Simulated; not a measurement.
# TiInSe3: a trial structure relaxed, part 2 of 2

The task: take a trial cell of TiInSe3 to zero force and stress.

DFT PBE, scalar-relativistic, plane waves, PAW. Earlier steps stand in the parts before.

### 4 Final relaxation

The end of the coarse run is made exact in the group found at a tolerance of 0.06 Å and reduced to its primitive cell.

File input.yaml:

```yaml
crystal:
  lattice:
    - [5.2123940125, 0.0, 0.0]
    - [0.0, 5.2123940125, 0.0]
    - [0.0, 0.0, 5.2123940125]
  atoms:
    - { symbol: Ti, position: [0.5, 0.5, 0.5], spin: 2.1 }
    - { symbol: In, position: [0.0, 0.0, 0.0] }
    - { symbol: Se, position: [0.0, 0.5, 0.0], spin: -0.18 }
    - { symbol: Se, position: [0.0, 0.0, 0.5], spin: -0.18 }
    - { symbol: Se, position: [0.5, 0.0, 0.0], spin: -0.18 }
basis:
  ecutwfc: 420
kpoints:
  mp_grid: { grid: [8, 8, 8] }
hamiltonian:
  xc: pbe
scf:
  occupations: { method: gaussian, width: 0.1 }
output:
  forces: true
  stress: true
  eigenvalues: true
  populations: true
  write_density: true
  write_potential: true
  elf: true
  volumetric_format: npy
magnetization:
  spin_polarized: true
relax:
  adjacent_minimum: "off"
  f_tol: 0.01
  max_steps: 80
  cell: { stress_tol: 0.05 }
```

Started as:

```bash
$ dft run input.yaml --threads 1 --pin off --max-ram 2560MiB --backend cpu --events-out ev --progress --plain --runs-dir out
```

Standard output, shortened:

```text
Warning: where an SCF of this run starts from atoms to list the orders of its open shells, Ti (site 0, from 0) starts with 2.00 μB on its 3d shell, in the place of the 2.10 μB that the deck gives it: its open shells can hold no more by Hund's first rule. To start from spheres of the given [...]
Warning: RAYON_NUM_THREADS=1 ignored (pool sized by the plan → 1); use --threads N
[...]
Pseudopotentials: kind: paw
Pseudopotential: Ti, paw, valence charge 12, recommended cutoff 420 eV (normal), Ti.paw
Pseudopotential: In, paw, valence charge 13, recommended cutoff 420 eV (normal), In.paw
Pseudopotential: Se, paw, valence charge 16, recommended cutoff 420 eV (normal), Se.paw
Functional definition: PBE
[...]
Crystal: 5 atoms, lattice volume = 141.616 Å³
Basis set: ecut = 420 eV, 2777 PW (Γ), exchange–correlation on 72×72×72 points (8 copies of the dense FFT grid, shifted against one another)
Bands: 46, of which v1, the nominal top of the filled ones, is band 37 counted from 1 (36 counted from 0)
Symmetry: 48 space group operations
[...]
  atom   5  Se    -0.00000000     0.00000000     0.00000000
[...]
--- Stress (GPa, compression-positive) ---
       -0.029097       0.000000       0.000000
        0.000000      -0.029097       0.000000
        0.000000       0.000000      -0.029097
  P = ⅓ Tr σ = -0.0291 GPa (-0.291 kbar)
--- Band table (eV; the first three rows and the last of 70) ---
[...]
--- Relaxed structure (1 steps of the walk, 1 accepted, 1 SCFs on fresh bases) ---
  F+E_penalty+E_count = -24502.69081869 eV   max|allowed force component| = 4.539e-29 eV/Å   (the final SCF, on the basis selected at the relaxed cell)
  cell:  # Å, volume = 141.6158 Å³
    - [5.2123940125, 0.0, 0.0]
    - [0.0, 5.2123940125, 0.0]
    - [0.0, 0.0, 5.2123940125]
  atoms:
    - { symbol: Ti, position: [0.5, 0.5, 0.5] }
    - { symbol: In, position: [0.0, 0.0, 0.0] }
    - { symbol: Se, position: [0.0, 0.5, 0.0] }
    - { symbol: Se, position: [0.0, 0.0, 0.5] }
    - { symbol: Se, position: [0.5, 0.0, 0.0] }
--- Löwdin populations: 5 sites ---
  site symbol       q [e]    m [muB]
     0     Ti     10.9248     2.0729
     1     In     12.7194     0.0152
     2     Se     16.3770    -0.2574
     3     Se     16.3770    -0.2574
     4     Se     16.3770    -0.2574
  spilling = 0.003081 (of n_electrons = 73.000000)
```

It took 43 s on 1 thread of Intel Xeon 6975P-C (Granite Rapids), shared host; peak memory 0.69 GiB.

The steps of the relaxation:

| step | energy from step 1 (eV/cell) | largest force component (eV/Å) | pressure (GPa) | volume (Å³) |
| --- | --- | --- | --- | --- |
| 1 | 0.0000 | 0.0000 | -0.03 | 141.62 |
| 2 | 0.0000 | 0.0000 | -0.03 | 141.62 |

Step 1 is the start. Step 2 repeats the geometry before it on a plane-wave basis chosen anew for that cell, so its energy need not be comparable with the rows above.

|  | before | after | change |
| --- | --- | --- | --- |
| a (Å) | 5.212 | 5.212 | 0.0 % |
| b (Å) | 5.212 | 5.212 | 0.0 % |
| c (Å) | 5.212 | 5.212 | 0.0 % |
| volume (Å³/atom) | 28.32 | 28.32 | 0.0 % |
| shortest distance (Å) | 2.606 | 2.606 | 0.0 % |
| space group (0.01 Å) | Pm-3m | Pm-3m | same |

The run keeps the 48 symmetry operations of the start, so it could not have lowered the symmetry.

Site by site:

| atom | moment in the atom's sphere (μB) | Löwdin electrons |
| --- | --- | --- |
| Ti1 | 1.90 | 10.92 |
| In2 | 0.00 | 12.72 |
| Se3 | -0.16 | 16.38 |
| Se4 | -0.16 | 16.38 |
| Se5 | -0.16 | 16.38 |

The Löwdin counts miss 0.23 of the 73 electrons, which the atomic orbitals do not span, so they are no charges.

Density in a lattice plane of the grid's cell (edges 5.21 and 5.21 Å, at 0.000 of the third edge), which holds In and Se.

Ten even steps from '0' (0.02 e/Å³) to '9' (41.53 e/Å³):
```
211000000013531000000011
100000000001110000000000
000000000000000000000000
000000000000000000000000
000000000000000000000000
000000000000000000000000
000000000000000000000000
110000000000000000000001
531000000000000000000013
962000000000000000000026
531000000000000000000013
110000000000000000000001
000000000000000000000000
000000000000000000000000
000000000000000000000000
000000000000000000000000
000000000000000000000000
100000000001110000000000
211000000013531000000011
321000000026962000000012
```
Columns run along the first of these edges and rows up along the second, over one cell in 24 and 20 even steps from the bottom left corner. Atoms in the plane (fractional): In at (0.00, 0.00), Se at (0.00, 0.50), Se at (0.50, 0.00).

ELF in the same plane.

Values, 12 rows by 12 columns:
```
0.04 0.14 0.22 0.41 0.76 0.70 0.50 0.70 0.76 0.41 0.22 0.14
0.23 0.22 0.17 0.26 0.63 0.77 0.80 0.77 0.63 0.26 0.17 0.22
0.44 0.41 0.26 0.12 0.25 0.60 0.70 0.60 0.25 0.12 0.26 0.41
0.79 0.76 0.63 0.25 0.08 0.16 0.27 0.16 0.08 0.25 0.63 0.76
0.49 0.70 0.77 0.60 0.16 0.05 0.05 0.05 0.16 0.60 0.77 0.70
0.12 0.50 0.80 0.70 0.27 0.05 0.02 0.05 0.27 0.70 0.80 0.50
0.49 0.70 0.77 0.60 0.16 0.05 0.05 0.05 0.16 0.60 0.77 0.70
0.79 0.76 0.63 0.25 0.08 0.16 0.27 0.16 0.08 0.25 0.63 0.76
0.44 0.41 0.26 0.12 0.25 0.60 0.70 0.60 0.25 0.12 0.26 0.41
0.23 0.22 0.17 0.26 0.63 0.77 0.80 0.77 0.63 0.26 0.17 0.22
0.04 0.14 0.22 0.41 0.76 0.70 0.50 0.70 0.76 0.41 0.22 0.14
0.00 0.04 0.23 0.44 0.79 0.49 0.12 0.49 0.79 0.44 0.23 0.04
```
Columns run along the first of these edges and rows up along the second, over one cell in 12 and 12 even steps from the bottom left corner. Atoms in the plane (fractional): In at (0.00, 0.00), Se at (0.00, 0.50), Se at (0.50, 0.00).

Both are smooth fields of the valence electrons: close to the nuclei they are not physical.

Spin density (up less down) in a lattice plane of the grid's cell (edges 5.21 and 5.21 Å, at 0.000 of the third edge), which holds In and Se.

Ten even steps from '0' (-0.05 e/Å³) to '9' (0.07 e/Å³):
```
334444433334543333444443
444444433210001233444444
444444333210001233344444
444444333221112233344444
444333333333233333333344
433333333333333333333333
333233333444344433333233
332122333444444433322123
641002333444444433320014
962001233444444433210026
641002333444444433320014
332122333444444433322123
333233333444344433333233
433333333333333333333333
444333333333233333333344
444444333221112233344444
444444333210001233344444
444444433210001233444444
334444433334543333444443
333444443347974334444433
```
Columns run along the first of these edges and rows up along the second, over one cell in 24 and 20 even steps from the bottom left corner. Atoms in the plane (fractional): In at (0.00, 0.00), Se at (0.00, 0.50), Se at (0.50, 0.00).

Maxima of ELF outside the ion cores: 0.81 in the shell around Se, 0.8 Å from Se.

### 5 Outcome

This closing draws on all 2 parts. Changes of volume or cell count from the first structure of part 1.

| quantity | value |
| --- | --- |
| symmetry at the end (tolerance 0.05 Å) | space group Pm-3m (No. 221) |
| conventional cell | a = 5.212 Å, b = 5.212 Å, c = 5.212 Å, α = 90.00°, β = 90.00°, γ = 90.00° |
| volume | 28.32 Å³/atom |
| energy over the elements | +0.41 eV/atom |
| gap on the mesh | none (metal) |
| total moment | 1.33 μB/cell |

The space group Pm-3m (No. 221) is kept, and the volume per atom grows by 23.6 % from the first guess. With a positive formation energy it can't be a ground state. No finished test with a distortion of lower symmetry is shown, so the end may be a saddle point. Other magnetic orders were not searched.
